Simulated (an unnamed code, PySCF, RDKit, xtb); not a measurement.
# Which structure has the formula C2HInO?, part 2 of 2

Only the formula C2HInO is given. Aim: find the structure of lowest free energy at 298.15 K, then its properties.

xtb, the unnamed code and PySCF; isolated molecules. Earlier steps stand in the parts before.

**11. c084a at CCSD(T)/def2-TZVPP**

File input.yaml:

```yaml
crystal:
  periodic: [false, false, false]
  atoms:
    - {symbol: C, position_ang: [0.137039, 0.000808, -1.409641]}
    - {symbol: C, position_ang: [-0.102143, 0.000371, -0.214620]}
    - {symbol: In, position_ang: [0.143261, 0.006960, 3.059859]}
    - {symbol: O, position_ang: [-0.353815, -0.000110, 1.026232]}
    - {symbol: H, position_ang: [0.334080, 0.001072, -2.462299]}
basis:
  gaussian:
    orbitals: def2-TZVPP
correlation:
  method: ccsd_t
  frozen_orbitals: {C: 1, In: 4, O: 1, H: 0}
```

On the command line:

```
$ dft run input.yaml --threads 1 --pin off --max-ram 2610MiB --events-out events.jsonl --progress --plain --runs-dir runs
```

Standard output (excerpt; [...] marks lines left out):

```text
Warning: RAYON_NUM_THREADS=1 ignored (pool sized by the plan → 1); use --threads N
Functional definition: HF
  name "HF"
[...]
1162 factors; integrals over basis functions are off by at most 9.1e-4 eV
[...]
mean field -9263.30368362 eV, -340.4201314802 hartree, gradient 1.6e-6 eV, S^2 0.000000; 0 other end points of the search recorded, 0 dependent functions left out
7 core orbitals not correlated: weight in the atoms' cores, before any rotation towards them, 1.000 or more for the frozen orbitals, at most 0.000 for the correlated occupied ones
reference -9263.30368362 eV, -340.4201314802 hartree; 14, 14 occupied and 136, 136 virtual orbitals, 1162 factors
second order -21.70159107 eV of doubles, -0.00000000 eV of singles
cycle   1  -20.84818164 eV  change    8.5e-1 eV  update   1.3e-1
[...]
cycle  12  -21.58209295 eV  change   -1.5e-6 eV  update   4.4e-6
perturbative correction -0.94926559 eV, -0.0348848669 hartree
Total energy: -9285.83504216 eV, -341.2481436342 hartree
```

It took 33 s on 1 thread of Arm Neoverse V1, shared host; peak memory 0.94 GiB.

**12. Free energies and the winner**

Energies in kcal/mol from c157a; G adds the thermal terms to the CCSD(T)/def2-TZVPP energy.

| label | SMILES | spin | PBE0-D3(BJ)/def2-SVP | HF/def2-TZVPP | MP2/def2-TZVPP | CCSD(T)/def2-TZVPP | G | share at equilibrium | T1 |
| --- | --- | --- | --- | --- | --- | --- | --- | --- | --- |
| c157a | O=C=[CH][In] | singlet | 0.0 | 0.0 | 0.0 | 0.0 | 0.0 | 100.0 % | 0.019 |
| c084a | C#C[O][In] | singlet | 17.9 | 13.4 | 16.0 | 15.9 | 15.1 | < 0.1 % | 0.018 |
| c097a | OC#[C][In] | singlet | 39.6 | 32.9 | 35.2 | 33.9 | 33.6 | < 0.1 % | 0.016 |

Lowest found: c157a, `O=C=[CH][In]`, a singlet of point group Cs. Bond lengths: C1–C2 1.305 Å, C2–In3 2.242 Å, C1–O4 1.170 Å, C2–H5 1.092 Å. Angles: C1–C2–In3 118.7°, C2–C1–O4 173.7°, C1–C2–H5 122.2°, In3–C2–H5 119.1°.

```xyz
5

C    -0.2312    0.2091   -0.7441
C    -0.0410    0.7196    0.4422
In   -1.7052    1.8812    1.3952
O    -0.5194   -0.1975   -1.8028
H     0.8996    0.5991    0.9829
```

**13. Density, orbitals and dipole (PBE0/def2-TZVPD)**

File input.yaml:

```yaml
crystal:
  periodic: [false, false, false]
  atoms:
    - {symbol: C, position_ang: [-0.231162, 0.209090, -0.744110]}
    - {symbol: C, position_ang: [-0.040965, 0.719583, 0.442174]}
    - {symbol: In, position_ang: [-1.705236, 1.881195, 1.395220]}
    - {symbol: O, position_ang: [-0.519449, -0.197480, -1.802807]}
    - {symbol: H, position_ang: [0.899558, 0.599054, 0.982906]}
basis:
  gaussian:
    orbitals: def2-TZVPD
output: {forces: true, orbitals: {seedname: orbitals}}
hamiltonian:
  xc: {name: PBE0}
```

On the command line:

```
$ dft run input.yaml --threads 1 --pin off --max-ram 2610MiB --events-out events.jsonl --progress --plain --runs-dir runs
```

Standard output (excerpt; [...] marks lines left out):

```text
Warning: RAYON_NUM_THREADS=1 ignored (pool sized by the plan → 1); use --threads N
[... 2 set-up lines as earlier in the session ...]
[...]
1096 factors; their error is unknown
[...]
mean field -9307.68393016 eV, -342.0510754585 hartree, gradient 4.8e-5 eV, S^2 0.000000; 0 other end points of the search recorded, 0 dependent functions left out
[...]
reference -9307.68397023 eV, -342.0510769311 hartree; 21, 21 occupied and 158, 158 virtual orbitals, 1096 factors
Total energy: -9307.68397023 eV, -342.0510769311 hartree
Atom 0 at    -0.231162     0.209090    -0.744110 Å, force     0.061933     0.116343     0.286106 eV/Å
Atom 1 at    -0.040965     0.719583     0.442174 Å, force     0.072302    -0.176302    -0.294701 eV/Å
Atom 2 at    -1.705236     1.881195     1.395220 Å, force     0.097386    -0.077626    -0.075235 eV/Å
Atom 3 at    -0.519449    -0.197480    -1.802807 Å, force     0.057440     0.121771     0.292849 eV/Å
Atom 4 at     0.899558     0.599054     0.982906 Å, force    -0.289061     0.015815    -0.209018 eV/Å
Dipole moment:    -0.104786     0.318553     0.554201 e Å
```

It took 8.7 s on 1 thread of Arm Neoverse V1, shared host.

**14. Frequencies after a tight-binding relaxation (GFN2-xTB)**

File start.xyz:

```xyz
5
c157a
C     -0.231162     0.209090    -0.744110
C     -0.040965     0.719583     0.442174
In    -1.705236     1.881195     1.395220
O     -0.519449    -0.197480    -1.802807
H      0.899558     0.599054     0.982906
```

On the command line:

```
$ xtb start.xyz --gfn 2 --ohess tight
```

Standard output (excerpt; [...] marks lines left out):

```text
* xtb version 6.7.1
[...]
          :  # basis functions                  23          :
[...]
          :  # electrons                        18          :
[...]
          :  Hamiltonian                  GFN2-xTB          :
[...]
          :  net charge                          0          :
          :  unpaired electrons                  0          :
[...]
   *** convergence criteria satisfied after 12 iterations ***
[...]
   *** GEOMETRY OPTIMIZATION CONVERGED AFTER 18 ITERATIONS ***
[...]
   *** convergence criteria satisfied after 3 iterations ***
[...]
         ::                     SUMMARY                     ::
         :::::::::::::::::::::::::::::::::::::::::::::::::::::
         :: total energy             -10.071942595517 Eh    ::
         :: gradient norm              0.000568599374 Eh/a0 ::
         :: HOMO-LUMO gap              4.141658319950 eV    ::
         ::.................................................::
         :: SCC energy               -10.210123736825 Eh    ::
         :: -> isotropic ES            0.035697654909 Eh    ::
         :: -> anisotropic ES          0.007009150550 Eh    ::
         :: -> anisotropic XC          0.003243647981 Eh    ::
         :: -> dispersion             -0.002768748267 Eh    ::
         :: repulsion energy           0.138181141309 Eh    ::
         :: add. restraining           0.000000000000 Eh    ::
         :: total charge              -0.000000000000 e     ::
         :::::::::::::::::::::::::::::::::::::::::::::::::::::
[...]
         9        2.0000           -0.3441493              -9.3648 (HOMO)
        10                         -0.1919461              -5.2231 (LUMO)
[...]
     #   Z          covCN         q      C6AA      α(0)
     1   6          2.597     0.154    24.679     8.124
     2   6          2.446    -0.240    34.959     9.647
     3  49          1.919     0.422   354.463    41.791
     4   8          1.476    -0.397    20.949     6.170
     5   1          0.927     0.062     2.181     2.309
[...]
          | TOTAL ENERGY              -10.071942595523 Eh   |
          | TOTAL ENTHALPY            -10.045288336299 Eh   |
          | TOTAL FREE ENERGY         -10.080265486614 Eh   |
          | GRADIENT NORM               0.000569356382 Eh/α |
[...]
```

**15. Electronic excitations (TD-CAM-B3LYP/def2-SVPD)**

An in-house driver calls PySCF's response routines at TD-CAM-B3LYP/def2-SVPD; it has no typed input.

Standard output:

```text
coarse grid: 26104 points
cycle   1  E = -341.0008752610  dE = -1.983e+01  |g| = 1.872e+00  |ddm| = 1.470e+01
cycle   2  E = -339.6293315270  dE =  1.372e+00  |g| = 2.825e+00  |ddm| = 1.055e+01
cycle   3  E = -341.8574054907  dE = -2.228e+00  |g| = 5.669e-01  |ddm| = 5.584e+00
cycle   4  E = -341.9188075005  dE = -6.140e-02  |g| = 4.243e-01  |ddm| = 1.064e+00
cycle   5  E = -341.9540664707  dE = -3.526e-02  |g| = 1.395e-01  |ddm| = 5.088e-01
cycle   6  E = -341.9586897115  dE = -4.623e-03  |g| = 2.365e-02  |ddm| = 1.782e-01
cycle   7  E = -341.9589938622  dE = -3.042e-04  |g| = 8.618e-03  |ddm| = 7.688e-02
cycle   8  E = -341.9590385973  dE = -4.474e-05  |g| = 4.859e-03  |ddm| = 2.315e-02
cycle   9  E = -341.9590553514  dE = -1.675e-05  |g| = 1.204e-03  |ddm| = 1.223e-02
cycle  10  E = -341.9590572375  dE = -1.886e-06  |g| = 3.092e-04  |ddm| = 5.036e-03
final grid: 53040 points
cycle  11  E = -341.9590597771  dE = -6.277e-08  |g| = 2.947e-04  |ddm| = 1.775e-03
cycle  12  E = -341.9590597611  dE =  1.604e-08  |g| = 4.745e-04  |ddm| = 9.976e-04
cycle  13  E = -341.9590598125  dE = -5.142e-08  |g| = 5.975e-05  |ddm| = 4.933e-04
cycle  14  E = -341.9590598145  dE = -2.002e-09  |g| = 3.146e-05  |ddm| = 1.338e-04
cycle  15  E = -341.9590598156  dE = -1.115e-09  |g| = 1.289e-05  |ddm| = 1.190e-04
cycle  16  E = -341.9590598157  dE = -9.288e-11  |g| = 2.954e-06  |ddm| = 3.849e-05
converged SCF energy = -341.9590598157

Static polarisability (au): isotropic 74.087, principal 54.621 62.748 104.893

Singlet excitations
state   eV       nm        f      main configurations
  1   3.6090    343.5   0.06557   H->L 0.97
  2   3.6692    337.9   0.00039   H-1->L 0.89
  3   3.8251    324.1   0.07507   H->L+1 0.97
  4   4.2212    293.7   0.01383   H-1->L+1 0.87
  5   4.4643    277.7   0.00073   H-1->L+2 0.62, H-1->L+4 0.15, H-1->L+3 0.09
  6   5.8013    213.7   0.51929   H->L+2 0.75
  7   5.9225    209.3   0.04252   H-1->L+3 0.75, H-1->L+4 0.15
  8   6.2315    199.0   0.31620   H->L+3 0.89

Triplet excitations (Tamm-Dancoff, eV): 2.6568 2.9149 3.5553
```

The roots found:

| excited state | energy (eV) | strength |
| --- | --- | --- |
| 1 | 3.609 | 0.0656 |
| 2 | 3.669 | 0.0004 |
| 3 | 3.825 | 0.0751 |
| 4 | 4.221 | 0.0138 |
| 5 | 4.464 | 0.0007 |
| 6 | 5.801 | 0.5193 |
| 7 | 5.923 | 0.0425 |
| 8 | 6.231 | 0.3162 |

**16. The cation at the same geometry (PBE0/def2-TZVPD)**

Edit input.yaml of step 13 so:

```diff
@@ -9,6 +9,5 @@
 basis:
-  gaussian:
-    orbitals: def2-TZVPD
-output: {forces: true, orbitals: {seedname: orbitals}}
-hamiltonian:
-  xc: {name: PBE0}
+  gaussian: {orbitals: def2-TZVPD}
+hamiltonian: {xc: pbe0}
+magnetization: {spin_polarized: true, initial_magnetization: 1}
+total_charge: 1
```

On the command line:

```
$ dft run input.yaml --threads 1 --pin off --max-ram 2610MiB --events-out events.jsonl --progress --plain --runs-dir runs
```

Standard output:

```text
Warning: RAYON_NUM_THREADS=1 ignored (pool sized by the plan → 1); use --threads N
[... 2 set-up lines as earlier in the session ...]
  parameter a = 0.25
  parameter kappa = 0.804
  parameter beta = 0.06672455060314922
  exchange = (1 - a)*pbe_x(kappa = kappa, mu = beta*pi^2/3) + a*exact_x
  correlation = pbe_c(beta = beta)
1096 factors; their error is unknown
mean field evaluation 1: about -9265.8562 eV, gradient 7.3e1 eV
mean field evaluation 2: about -8778.4676 eV, gradient 1.9e2 eV
mean field evaluation 4: about -9279.4941 eV, gradient 6.4e1 eV
mean field evaluation 8: about -9299.0906 eV, gradient 1.1e0 eV
mean field evaluation 16: about -9299.1609 eV, gradient 3.5e-2 eV
mean field evaluation 32: about -9299.2046 eV, gradient 1.8e-5 eV
mean field -9299.20458052 eV, -341.7394651068 hartree, gradient 1.1e-5 eV, S^2 0.767134; 2 other end points of the search recorded, 0 dependent functions left out
reference -9299.20461213 eV, -341.7394662686 hartree; 21, 20 occupied and 158, 159 virtual orbitals, 1096 factors
Total energy: -9299.20461213 eV, -341.7394662686 hartree
```

It took 51 s on 1 thread of Arm Neoverse V1, shared host; peak memory 0.61 GiB.

Difference from the parent: 8.48 eV.

**17. The anion at the same geometry (PBE0/def2-TZVPD)**

File input.yaml:

```yaml
crystal:
  periodic: [false, false, false]
  atoms:
    - symbol: C
      position_ang: [-0.231162, 0.209090, -0.744110]
    - symbol: C
      position_ang: [-0.040965, 0.719583, 0.442174]
    - symbol: In
      position_ang: [-1.705236, 1.881195, 1.395220]
    - symbol: O
      position_ang: [-0.519449, -0.197480, -1.802807]
    - symbol: H
      position_ang: [0.899558, 0.599054, 0.982906]
basis:
  gaussian:
    orbitals: def2-TZVPD
total_charge: -1
magnetization:
  spin_polarized: true
  initial_magnetization: 1
hamiltonian:
  xc: {name: PBE0}
scf:
  lower_state_search: "off"
```

On the command line:

```
$ dft run input.yaml --threads 1 --pin off --max-ram 2610MiB --events-out events.jsonl --progress --plain --runs-dir runs
```

Standard output (excerpt; [...] marks lines left out):

```text
Warning: RAYON_NUM_THREADS=1 ignored (pool sized by the plan → 1); use --threads N
[... 2 set-up lines as earlier in the session ...]
[...]
1096 factors; their error is unknown
[...]
mean field -9308.11176205 eV, -342.0667979906 hartree, gradient 8.0e-6 eV, S^2 0.754622; 0 other end points of the search recorded, 0 dependent functions left out
reference -9308.11180025 eV, -342.0667993945 hartree; 22, 21 occupied and 157, 158 virtual orbitals, 1096 factors
Total energy: -9308.11180025 eV, -342.0667993945 hartree
Checks for a lower state left out: stability, starts, cluster_reference, orbital_swaps, neighbouring_geometries, increment
```

Run time: 9.3 s. Hardware: 1 thread of Arm Neoverse V1, shared host.

Parent less the species with the added electron: 0.43 eV.

**18. The triplet at the same geometry (PBE0/def2-TZVPD)**

File input.yaml:

```yaml
crystal:
  periodic: [false, false, false]
  atoms:
    - {symbol: C, position_ang: [-0.231162, 0.209090, -0.744110]}
    - {symbol: C, position_ang: [-0.040965, 0.719583, 0.442174]}
    - {symbol: In, position_ang: [-1.705236, 1.881195, 1.395220]}
    - {symbol: O, position_ang: [-0.519449, -0.197480, -1.802807]}
    - {symbol: H, position_ang: [0.899558, 0.599054, 0.982906]}
basis:
  gaussian: {orbitals: def2-TZVPD}
total_charge: 0
magnetization: {spin_polarized: true, initial_magnetization: 2}
hamiltonian: {xc: pbe0}
```

On the command line:

```
$ dft run input.yaml --threads 1 --pin off --max-ram 2610MiB --events-out events.jsonl --progress --plain --runs-dir runs
```

Standard output (excerpt; [...] marks lines left out):

```text
Warning: RAYON_NUM_THREADS=1 ignored (pool sized by the plan → 1); use --threads N
[... 7 set-up lines as earlier in the session ...]
1096 factors; their error is unknown
mean field evaluation 1: about -9288.9750 eV, gradient 4.9e1 eV
mean field evaluation 2: about -9117.7131 eV, gradient 1.4e2 eV
mean field evaluation 4: about -9300.6427 eV, gradient 3.1e1 eV
mean field evaluation 8: about -9304.9511 eV, gradient 4.7e-1 eV
mean field evaluation 16: about -9305.0164 eV, gradient 2.0e-3 eV
mean field evaluation 32: about -9304.6886 eV, gradient 3.0e0 eV
mean field -9305.01643604 eV, -341.9530468577 hartree, gradient 1.4e-5 eV, S^2 2.006732; 5 other end points of the search recorded, 0 dependent functions left out
reference -9305.01647870 eV, -341.9530484254 hartree; 22, 20 occupied and 157, 159 virtual orbitals, 1096 factors
Total energy: -9305.01647870 eV, -341.9530484254 hartree
```

It took 36 s on 1 thread of Arm Neoverse V1, shared host; peak memory 0.62 GiB.

It lies 2.67 eV above the singlet.

**19. Stability of the closed-shell solution (PBE0/def2-SVP)**

File input.xyz:

```xyz
5
C2HInO
C     -0.231162     0.209090    -0.744110
C     -0.040965     0.719583     0.442174
In    -1.705236     1.881195     1.395220
O     -0.519449    -0.197480    -1.802807
H      0.899558     0.599054     0.982906
```

File job.py:

```python
from pyscf import gto, dft

system = gto.M(
    atom='input.xyz',
    verbose=3,
    ecp={'In': 'def2-svp'},
    max_memory=1860,
    basis='def2-svp',
)

mf = dft.RKS(system, xc='pbe0')
mf = mf.density_fit(auxbasis='def2-universal-jkfit')
mf.max_cycle = 100
mf.grids.level = 3
mf.kernel()
if not mf.converged:
    mf = mf.newton().run(mf.mo_coeff, mf.mo_occ)

energy = mf.e_tot
print(f'total energy: {energy:.8f} hartree')
mo_i, mo_e, stable_i, stable_e = mf.stability(internal=True, external=True, return_status=True)
print('stable: internal', stable_i, 'external', stable_e)
```

On the command line:

```
$ OMP_NUM_THREADS=1 python job.py
```

Standard output:

```text
converged SCF energy = -341.869484948265
total energy: -341.86948495 hartree
<class 'pyscf.df.df_jk.DFRKS'> wavefunction is stable in the internal stability analysis
<class 'pyscf.df.df_jk.DFRKS'> wavefunction is stable in the real -> complex stability analysis
<class 'pyscf.df.df_jk.DFRKS'> wavefunction is stable in the RHF/RKS -> UHF/UKS stability analysis
stable: internal True external True
```

**20. Results**

What follows sums up all 2 parts.

| quantity | value |
| --- | --- |
| lowest structure found | O=C=[CH][In], singlet, Cs |
| next finalist | C#C[O][In], singlet, 15.1 kcal/mol higher in G |
| share at equilibrium, among the finalists | 100.0 % |
| funnel | 31 starts, 19 minima at GFN2-xTB, 7 screening runs, 3 relaxed, 3 ranked |
| harmonic wavenumbers, lowest and highest (PBE0-D3(BJ)/def2-SVP) | 88 and 3256 cm⁻¹ |
| rotational constants, same geometry | 0.807, 0.05355, 0.05022 cm⁻¹ |
| dipole moment (PBE0/def2-TZVPD) | 3.11 D |
| HOMO energy (PBE0/def2-TZVPD) | -6.55 eV |
| LUMO energy (PBE0/def2-TZVPD) | -1.93 eV |
| HOMO–LUMO gap (PBE0/def2-TZVPD) | 4.61 eV |
| lowest excitation (TD-CAM-B3LYP/def2-SVPD) | 3.61 eV (f = 0.066) |
| strongest of the states computed, same level | 5.80 eV (f = 0.519) |
| lowest triplet excitation, same level, Tamm-Dancoff | 2.66 eV |
| vertical ionisation energy | 8.48 eV |
| vertical electron affinity | 0.43 eV |
| vertical triplet less singlet | +2.67 eV |

**Reading.** `O=C=[CH][In]` comes out lowest. The margin of 15.1 kcal/mol over the next finalist is beyond the usual error of the last level; it says nothing of structures that weren't ranked. PBE0-D3(BJ)/def2-SVP, HF/def2-TZVPP and MP2/def2-TZVPP already put its bonding pattern lowest among the structures in one piece. Spin-orbit coupling, which matters for elements this heavy, is left out. Lowest found is not proven lowest: the search is finite, and each finalist counts with one conformer.
